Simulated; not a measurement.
# Rb3Ba: the cost of one run

Computed with an electronic-structure code (DFT PBE, scalar-relativistic, plane waves, PAW, unless a step's input says otherwise).

### 1 Starting point

The structure is cubic, space group Pm-3m (No. 221). Conventional cell: a = 6.334 Å, b = 6.334 Å, c = 6.334 Å, α = 90.00°, β = 90.00°, γ = 90.00°. Rb (site symmetry 4/mmm) has 8 Rb at 4.48 Å and 4 Ba at 4.48 Å as nearest neighbours. Around Ba (site symmetry m-3m) lie 12 Rb at 4.48 Å.

Coordinates:

```cif
data_structure
_symmetry_space_group_name_H-M 'Pm-3m'
_symmetry_Int_Tables_number 221
_cell_length_a 6.3336
_cell_length_b 6.3336
_cell_length_c 6.3336
_cell_angle_alpha 90.000
_cell_angle_beta 90.000
_cell_angle_gamma 90.000
_cell_volume 254.07
loop_
_atom_site_label
_atom_site_type_symbol
_atom_site_symmetry_multiplicity
_atom_site_Wyckoff_symbol
_atom_site_fract_x
_atom_site_fract_y
_atom_site_fract_z
_atom_site_occupancy
Rb1 Rb 3 c 0.00000 0.50000 0.50000 1
Ba1 Ba 1 a 0.00000 0.00000 0.00000 1
```

This is candidate A: Cu3Au (L1_2) type (Pm-3m, No. 221).

(A quick probe on a coarse mesh, which set the mesh and smearing, is not shown.)

### 3 The relaxation (candidate A)

input.yaml

```yaml
crystal:
  lattice:
    - [6.3335787376, 0.0, 0.0]
    - [0.0, 6.3335787376, 0.0]
    - [0.0, 0.0, 6.3335787376]
  atoms:
    - { symbol: Rb, position: [0.0, 0.5, 0.5] }
    - { symbol: Rb, position: [0.5, 0.0, 0.5] }
    - { symbol: Rb, position: [0.5, 0.5, 0.0] }
    - { symbol: Ba, position: [0.0, 0.0, 0.0] }
basis:
  ecutwfc: 420
kpoints:
  mp_grid: { grid: [8, 8, 8] }
hamiltonian:
  xc: pbe
scf:
  occupations: { method: gaussian, width: 0.1 }
output:
  forces: true
  stress: true
  eigenvalues: true
relax:
  adjacent_minimum: "off"
  f_tol: 0.01
  max_steps: 80
  cell: { stress_tol: 0.05 }
```

On the command line:

```bash
$ dft run input.yaml --threads 1 --pin off --max-ram 2560MiB --backend cpu --events-out ev --progress --plain --runs-dir out
```

Q: Estimate wall time and peak memory on 1 thread of Intel Xeon Platinum 8259CL at 2.50GHz (Skylake/Cascade Lake), shared host.

About 1.8 min, with a peak of 0.61 GiB.
